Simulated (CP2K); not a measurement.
# InSiH4O (SMILES [SiH3][O][InH]) at GFN2-xTB

Aim: the vertical electron affinity of InSiH4O at GFN2-xTB, from 2 runs. 

Program for the calculation: CP2K 2026.2.

4 further runs of the same task are left out: 1 that didn't finish, 3 set aside as unsound or not needed.

### Step 1. The molecule

InSiH4O: 7 atoms, total charge 0, spin state doublet. SMILES: `[SiH3][O][InH]`. The shape is that of a PBE0-D4/def2-TZVP optimisation. This is one conformer, not always the lowest.

Bond lengths: Si1–O2 1.625 Å, O2–In3 2.002 Å, Si1–H4 1.490 Å, Si1–H5 1.495 Å, Si1–H6 1.490 Å, In3–H7 1.772 Å. Angles: Si1–O2–In3 141.8°, O2–Si1–H4 110.7°, O2–Si1–H5 111.9°, O2–Si1–H6 110.7°, O2–In3–H7 112.6°, H4–Si1–H5 107.6°, H4–Si1–H6 108.2°, H5–Si1–H6 107.6°.

### Step 2. Energy and forces at GFN2-xTB

Contents of molecule.xyz:

```xyz
7

Si    -0.961400     0.595700    -0.254400
O      0.217200    -0.339900     0.357900
In     2.098000    -0.929600     0.008900
H     -2.179400    -0.213500    -0.541700
H     -0.544700     1.254700    -1.529400
H     -1.334200     1.670800     0.708000
H      2.704600    -2.038200     1.250700
```

Contents of job.inp:

```
&FORCE_EVAL
    METHOD QUICKSTEP
    &DFT
        CHARGE 0
        MULTIPLICITY 2
        UKS T
        &QS
            METHOD XTB
            EPS_DEFAULT 1.0E-10
            &XTB
                GFN_TYPE TBLITE
                &TBLITE
                    METHOD GFN2
                &END TBLITE
                CHECK_ATOMIC_CHARGES F
            &END XTB
        &END QS
        # cluster boundary conditions
        &POISSON
            PERIODIC NONE
            POISSON_SOLVER ANALYTIC
        &END POISSON
        # SCF settings
        &SCF
            SCF_GUESS ATOMIC
            EPS_SCF 1.0E-07
            MAX_SCF 150
            ADDED_MOS 8
            &DIAGONALIZATION
                ALGORITHM STANDARD
            &END DIAGONALIZATION
            &MIXING
                METHOD DIRECT_P_MIXING
                ALPHA 0.4
            &END MIXING
        &END SCF
        # extra output
        &PRINT
            &MOMENTS
                PERIODIC F
                REFERENCE COM
                MAX_MOMENT 1
            &END MOMENTS
            &MO ON
                ENERGIES T
                OCCUPATION_NUMBERS T
                NDIGITS 6
                &EACH
                    QS_SCF 0
                &END EACH
                ADD_LAST NUMERIC
            &END MO
            &HIRSHFELD OFF
            &END HIRSHFELD
        &END PRINT
    &END DFT
    # atoms, cell and kinds
    &SUBSYS
        # box in angstrom
        &CELL
            ABC [angstrom] 14.9 13.7 12.8
            PERIODIC NONE
        &END CELL
        &TOPOLOGY
            COORD_FILE_NAME molecule.xyz
            COORD_FILE_FORMAT XYZ
            &CENTER_COORDINATES
            &END CENTER_COORDINATES
        &END TOPOLOGY
    &END SUBSYS
    &PRINT
        &FORCES ON
        &END FORCES
    &END PRINT
&END FORCE_EVAL

&GLOBAL
    PROJECT_NAME job
    RUN_TYPE ENERGY_FORCE
    PRINT_LEVEL MEDIUM
&END GLOBAL
```

On the command line:

```console
$ OMP_NUM_THREADS=1 cp2k.psmp -i job.inp -o job.out
```

What it wrote, shortened:

```text
CP2K| version string:                                       CP2K version 2026.2
[...]
 GLOBAL| Method name                                                        CP2K
[...]
 GLOBAL| Run type                                                   ENERGY_FORCE
[...]
                             - Atoms:                                          7
[...]
                             - Spherical basis functions:                     26
[...]
 Number of electrons:                                                          9
[...]
  *** SCF run converged in    22 steps ***
[...]
  Fermi energy:                                                -0.35954902223158
[...]
 TB_DIPOLE| Moment [Debye]          2.75644275      -0.61092535      -0.88756394
 TB_DIPOLE| Derivative [a.u.]       0.00000000       0.00000000       0.00000000
[...]
 ENERGY| Total FORCE_EVAL ( QS ) energy [hartree]             -9.093413396354618
 FORCES| Atomic forces [hartree/bohr]
 FORCES|   Atom     x               y               z               |f|
 FORCES|      1 -1.71550740E-03 -1.75896426E-03  3.78374871E-03   4.51150476E-03
 FORCES|      2 -1.81319556E-02  1.11643344E-02 -4.69348580E-03   2.18045634E-02
 FORCES|      3  1.59632165E-03  1.38447527E-02 -2.14560683E-02   2.55849230E-02
 FORCES|      4  7.27665333E-03  9.13317458E-04  1.84284180E-03   7.56173911E-03
 FORCES|      5  7.40480746E-04 -2.92218899E-03  3.89675817E-03   4.92668494E-03
 FORCES|      6  4.29878381E-03 -5.64611702E-03 -2.52482057E-03   7.53212444E-03
 FORCES|      7  5.93522342E-03 -1.55951342E-02  1.91510260E-02   2.54007261E-02
 FORCES| Sum     9.54097912E-18  1.38777878E-17  6.59194921E-17
 FORCES| Total atomic force                                       6.80367747E-17
[...]
```

Run time: 0.53 s. Hardware: 1 thread of Arm Neoverse N1, shared host; peak memory 0.14 GiB.

### Step 3. The singlet anion

molecule.xyz is that of step 2.

Contents of run.inp:

```
&GLOBAL
  PROJECT run
  RUN_TYPE ENERGY_FORCE
  PRINT_LEVEL MEDIUM
&END GLOBAL

&FORCE_EVAL
  METHOD Quickstep
  &DFT
    CHARGE -1
    &QS
      METHOD XTB
      EPS_DEFAULT 1.0E-10
      &XTB
        GFN_TYPE TBLITE
        &TBLITE
          METHOD GFN2
        &END TBLITE
        CHECK_ATOMIC_CHARGES F
      &END XTB
    &END QS
    &POISSON
      PERIODIC NONE
      POISSON_SOLVER ANALYTIC
    &END POISSON
    &SCF
      SCF_GUESS ATOMIC
      EPS_SCF 1.0E-07
      MAX_SCF 150
      ADDED_MOS 8
      &DIAGONALIZATION
        ALGORITHM STANDARD
      &END DIAGONALIZATION
      &MIXING
        METHOD DIRECT_P_MIXING
        ALPHA 0.4
      &END MIXING
      &SMEAR ON
        METHOD FERMI_DIRAC
        ELECTRONIC_TEMPERATURE [K] 300
      &END SMEAR
    &END SCF
    &PRINT
      &MOMENTS
        PERIODIC F
        REFERENCE COM
        MAX_MOMENT 1
      &END MOMENTS
      &MO ON
        ENERGIES T
        OCCUPATION_NUMBERS T
        NDIGITS 6
        &EACH
          QS_SCF 0
        &END EACH
        ADD_LAST NUMERIC
      &END MO
      &HIRSHFELD OFF
      &END HIRSHFELD
    &END PRINT
  &END DFT
  &SUBSYS
    &CELL
      ABC 14.9 13.7 12.8
      PERIODIC NONE
    &END CELL
    &TOPOLOGY
      COORD_FILE_NAME molecule.xyz
      COORD_FILE_FORMAT XYZ
      &CENTER_COORDINATES
      &END CENTER_COORDINATES
    &END TOPOLOGY
  &END SUBSYS
  &PRINT
    &FORCES ON
    &END FORCES
  &END PRINT
&END FORCE_EVAL
```

On the command line:

```console
$ OMP_NUM_THREADS=1 cp2k.psmp -i run.inp > run.out 2>&1
```

What it wrote, shortened:

```text
CP2K| version string:                                       CP2K version 2026.2
[...]
 GLOBAL| Method name                                                        CP2K
[...]
 GLOBAL| Run type                                                   ENERGY_FORCE
[...]
                             - Atoms:                                          7
[...]
                             - Spherical basis functions:                     26
[...]
 Number of electrons:                                                         18
[...]
  *** SCF run converged in    24 steps ***
[...]
  Fermi energy:                                                -0.02142379829772
[...]
 TB_DIPOLE| Moment [Debye]          2.09490454       1.04818222      -2.90376850
 TB_DIPOLE| Derivative [a.u.]       0.00000000       0.00000000       0.00000000
[...]
 ENERGY| Total FORCE_EVAL ( QS ) energy [hartree]             -9.331733452689678
 FORCES| Atomic forces [hartree/bohr]
 FORCES|   Atom     x               y               z               |f|
 FORCES|      1  2.87297797E-02 -2.47982320E-02  1.78225854E-02   4.19284760E-02
 FORCES|      2 -6.62595656E-02  3.37657355E-02 -6.68321291E-03   7.46667279E-02
 FORCES|      3  3.02697325E-02  1.96989943E-02 -4.86924432E-02   6.06239318E-02
 FORCES|      4  1.78541954E-03  2.41608110E-03 -2.05834980E-04   3.01123543E-03
 FORCES|      5 -2.90302383E-03 -6.53729553E-04  2.93922446E-03   4.18257697E-03
 FORCES|      6  1.11915732E-04 -1.36607749E-03 -2.68847954E-03   3.01771686E-03
 FORCES|      7  8.26574196E-03 -2.90627718E-02  3.75081607E-02   4.81646065E-02
 FORCES| Sum     2.60208521E-17 -1.21430643E-16  7.63278329E-17
 FORCES| Total atomic force                                       1.45768392E-16
[...]
```

Wall time 0.48 s (1 thread of Arm Neoverse N1, shared host); peak memory 0.14 GiB.

### Step 4. Outcome

At GFN2-xTB:

| quantity | value |
| --- | --- |
| doublet InSiH4O: total energy | -9.09341 Eh |
| doublet InSiH4O: dipole moment (from atomic charges alone) | 2.96 D |
| doublet InSiH4O: HOMO energy (highest over α and β) | -10.15 eV |
| doublet InSiH4O: LUMO energy (lowest over α and β) | -9.42 eV |
| doublet InSiH4O: largest force on an atom | 1.316 eV/Å |
| singlet anion: total energy | -9.33173 Eh |
| singlet anion: HOMO energy | -3.53 eV |
| singlet anion: LUMO energy | 0.31 eV |
| singlet anion: HOMO–LUMO gap | 3.84 eV |
| singlet anion: largest force on an atom | 3.840 eV/Å |
| vertical electron affinity (to the singlet anion) | 6.485 eV |

**Reading.** At fixed nuclei the extra electron is bound by 6.49 eV (626 kJ/mol). The largest force (doublet InSiH4O) is 1.32 eV/Å: the shape isn't a stationary point for this species at this level. A minimal valence basis can't be trusted even for the sign of an electron affinity. No empirical shift is applied, and without it xTB methods put this difference several eV too high. The dipole (doublet InSiH4O) comes from point charges on the atoms alone, without atomic dipoles, so it is partial.
